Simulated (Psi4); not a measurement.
# GaH3Cl− ([GaClH3]-) at SCS-OMP2/cc-pVDZ (Cholesky decomposition)

What is the vertical ionisation energy of GaH3Cl− ([GaClH3]-) at SCS-OMP2/cc-pVDZ (Cholesky decomposition)? The job is set up through a Python script.

Program for the calculation: Psi4 1.11.

12 further runs of the same task are left out: 1 for a known fault of the program, 7 that didn't finish, 4 set aside as unsound or not needed.

### 1 The structure to begin with

The species is GaH3Cl− (5 atoms), meant as a singlet with charge -1. As SMILES, `[H][Ga-]([H])([H])[Cl]`. The shape comes from GFN2-xTB, which is rough for such elements, and wasn't checked as a minimum.

Bond lengths: Ga1–Cl2 2.091 Å, Ga1–H3 1.572 Å, Ga1–H4 1.573 Å, Ga1–H5 1.572 Å. Angles: Cl2–Ga1–H3 109.8°, Cl2–Ga1–H4 109.1°, Cl2–Ga1–H5 109.3°, H3–Ga1–H4 109.5°, H3–Ga1–H5 109.7°, H4–Ga1–H5 109.4°.

### 2 A single-point energy at SCS-OMP2/cc-pVDZ (Cholesky decomposition)

The input, job.py:

```python
import psi4

psi4.set_memory(1600000000)
psi4.set_num_threads(1)
psi4.set_output_file('output.dat', False)

mol = psi4.geometry("""
-1 1
Ga
Cl 1 2.090704
H 1 1.572335 2 109.80655
H 1 1.573493 3 109.467 2 119.7369
H 1 1.572216 3 109.72881 4 120.07457
""")

psi4.set_options({
    'basis': 'cc-pVDZ',
    'scf_type': 'cd',
    'mp2_type': 'conv',
})

energy_value, wavefunction = psi4.energy('scs-omp2', return_wfn=True)
print(f'total energy {energy_value:.8f} hartree = {energy_value * 27.211386:.5f} eV')
```

On the command line:

```bash
python job.py
```

output.dat:

```text
[...]
  Running in c1 symmetry.
[...]
  Nuclear repulsion =  174.280740640001284
[...]
  Multiplicity = 1
[...]
  Nalpha       = 26
  Nbeta        = 26
[...]
    Number of basis functions: 60
[...]
   @RHF iter   1: -2383.67581201727899   -3.62420e+00   1.84960e-02 ADIIS/DIIS
[...]
   @RHF iter  11: -2384.52411440284232   -1.81899e-12   1.08612e-09 DIIS
[...]
    Orbital Energies [Eh]
    ---------------------
    Doubly Occupied:
       1A   -378.640361     2A   -104.594349     3A    -47.987224
       4A    -42.316080     5A    -42.315641     6A    -42.315626
       7A    -10.324203     8A     -7.791344     9A     -7.789146
      10A     -7.789144    11A     -6.190025    12A     -4.284126
      13A     -4.280578    14A     -4.280571    15A     -0.998860
      16A     -0.987302    17A     -0.987283    18A     -0.980584
      19A     -0.980487    20A     -0.856495    21A     -0.410920
      22A     -0.271615    23A     -0.271541    24A     -0.267317
      25A     -0.188414    26A     -0.187674
[...]
  @RHF Final Energy: -2384.52411440284232
   => Energetics <=
    Nuclear Repulsion Energy =            174.2807406400012837
    One-Electron Energy =               -3681.0358942265620499
    Two-Electron Energy =                1122.2310391837186216
    Total Energy =                      -2384.5241144028423150
[...]
 Multipole Moments:
 ------------------------------------------------------------------------------------
     Multipole            Electronic (a.u.)      Nuclear  (a.u.)        Total (a.u.)
 ------------------------------------------------------------------------------------
 L = 1.  Multiply by 2.5417464519 to convert [e a0] to [Debye]
 Dipole X            :          0.0159672           -0.0087960            0.0071712
 Dipole Y            :          0.0258627           -0.0146080            0.0112547
 Dipole Z            :          0.6235589           -0.2748754            0.3486835
 Magnitude           :                                                    0.3489388
[...]
	SCS-MP2 Total Energy (a.u.)        : -2384.78831185468653
	SOS-MP2 Total Energy (a.u.)        : -2384.78772608539111
[...]
	MP2 Total Energy (a.u.)            : -2384.79213148273038
[...]
	SCS-OMP2 Total Energy (a.u.)       : -2384.79002638156589
	SOS-OMP2 Total Energy (a.u.)       : -2384.76844849252529
[...]
	OMP2 Total Energy (a.u.)           : -2384.79213126396780
[...]
```

On the terminal:

```text
total energy -2384.79002638 hartree = -64893.44194 eV
```

It took 48 s on 1 thread of Intel Xeon Platinum 8259CL at 2.50GHz (Skylake/Cascade Lake), shared host; peak memory 0.44 GiB.

### 3 Doublet neutral GaH3Cl, same level

The input, clgah3.xyz:

```xyz
5
ClGaH3
Ga     0.002750    -0.000930    -0.104610
Cl     0.007540    -0.017830     1.986020
H      1.480820     0.011930    -0.640690
H     -0.748550     1.287050    -0.607140
H     -0.742550    -1.280220    -0.633580
```

The input, job.py:

```python
import psi4

psi4.set_memory('1600 MB')
psi4.set_num_threads(1)
psi4.set_output_file('clgah3.out', False)

with open('clgah3.xyz') as f:
    atoms = ''.join(f.readlines()[2:])
m = psi4.geometry('0 2\n' + atoms + '')

psi4.set_options(dict(reference='uhf', scf_type='cd', mp2_type='conv'))

E, wfn = psi4.energy("scs-omp2/cc-pVDZ", return_wfn=True)
print(f'scs-omp2/cc-pVDZ energy: {E:.10f} Eh')
for k, v in sorted(psi4.core.scalar_variables().items()):
    print(f'{k:45s} {v:18.10f}')
```

On the command line:

```bash
python job.py
```

clgah3.out:

```text
[...]
  Running in c1 symmetry.
[...]
  Nuclear repulsion =  174.280749122135518
[...]
  Multiplicity = 2
[...]
  Nalpha       = 26
  Nbeta        = 25
[...]
    Number of basis functions: 60
[...]
   @UHF iter   1: -2383.54560026215131   -3.49399e+00   1.86507e-02 ADIIS/DIIS
[...]
   @UHF iter  27: -2384.37296128847538   -8.18545e-12   3.45489e-09 DIIS
[...]
   @S^2 Observed:                7.724657191E-01
[...]
    Orbital Energies [Eh]
    ---------------------
    Alpha Occupied:
       1A   -378.903065     2A   -104.806968     3A    -48.250560
       4A    -42.580740     5A    -42.578513     6A    -42.578074
       7A    -10.535889     8A     -8.003398     9A     -8.001832
      10A     -7.999900    11A     -6.453449    12A     -4.550839
      13A     -4.543883    14A     -4.540606    15A     -1.262358
      16A     -1.254957    17A     -1.247828    18A     -1.243361
      19A     -1.242956    20A     -1.068829    21A     -0.730416
      22A     -0.562673    23A     -0.486289    24A     -0.483764
      25A     -0.452077    26A     -0.417530
    Alpha Virtual:
[...]
  @UHF Final Energy: -2384.37296128847538
   => Energetics <=
    Nuclear Repulsion Energy =            174.2807491221355178
    One-Electron Energy =               -3668.5415054211221104
    Two-Electron Energy =                1109.8877950105111267
    Total Energy =                      -2384.3729612884753806
  UHF NO Occupations:
  HONO-2 :   24  A 1.9977709
  HONO-1 :   25  A 1.9918351
[...]
 Multipole Moments:
 ------------------------------------------------------------------------------------
     Multipole            Electronic (a.u.)      Nuclear  (a.u.)        Total (a.u.)
 ------------------------------------------------------------------------------------
 L = 1.  Multiply by 2.5417464519 to convert [e a0] to [Debye]
 Dipole X            :         -0.4377451           -0.0152881           -0.4530333
 Dipole Y            :          0.7671194            0.0109330            0.7780524
 Dipole Z            :         -0.6697763           -0.2747621           -0.9445384
 Magnitude           :                                                    1.3048975
[...]
	SCS-MP2 Total Energy (a.u.)        : -2384.61943434072464
	SOS-MP2 Total Energy (a.u.)        : -2384.61756769742533
[...]
	MP2 Total Energy (a.u.)            : -2384.63006838452020
[...]
	SCS-OMP2 Total Energy (a.u.)       : -2384.62541848234787
	SOS-OMP2 Total Energy (a.u.)       : -2384.60330373930401
[...]
	OMP2 Total Energy (a.u.)           : -2384.63006838408000
[...]
```

It took 1.8 min on 1 thread of Intel Xeon Platinum 8259CL at 2.50GHz (Skylake/Cascade Lake), shared host; peak memory 0.44 GiB.

### 4 What came out

At SCS-OMP2/cc-pVDZ (Cholesky decomposition):

| quantity | value |
| --- | --- |
| singlet GaH3Cl−: total energy | -2384.79003 Eh |
| singlet GaH3Cl−: HOMO energy (Hartree–Fock orbitals) | -5.11 eV |
| singlet GaH3Cl−: LUMO energy (Hartree–Fock orbitals) | 8.60 eV |
| singlet GaH3Cl−: HOMO–LUMO gap (to an unbound level, set by the basis) | 13.71 eV |
| singlet GaH3Cl−: correlation energy | -265.9 mEh |
| doublet neutral GaH3Cl: total energy | -2384.62542 Eh |
| doublet neutral GaH3Cl: HOMO energy (Hartree–Fock orbitals) (highest over α and β) | -10.55 eV |
| doublet neutral GaH3Cl: LUMO energy (Hartree–Fock orbitals) (lowest over α and β) | -3.12 eV |
| doublet neutral GaH3Cl: correlation energy | -252.5 mEh |
| doublet neutral GaH3Cl: ⟨S²⟩ of the reference determinant | 0.772 |
| vertical detachment energy (to the doublet neutral) | 4.479 eV |

What this shows: The vertical ionisation energy comes to 4.48 eV (432 kJ/mol).
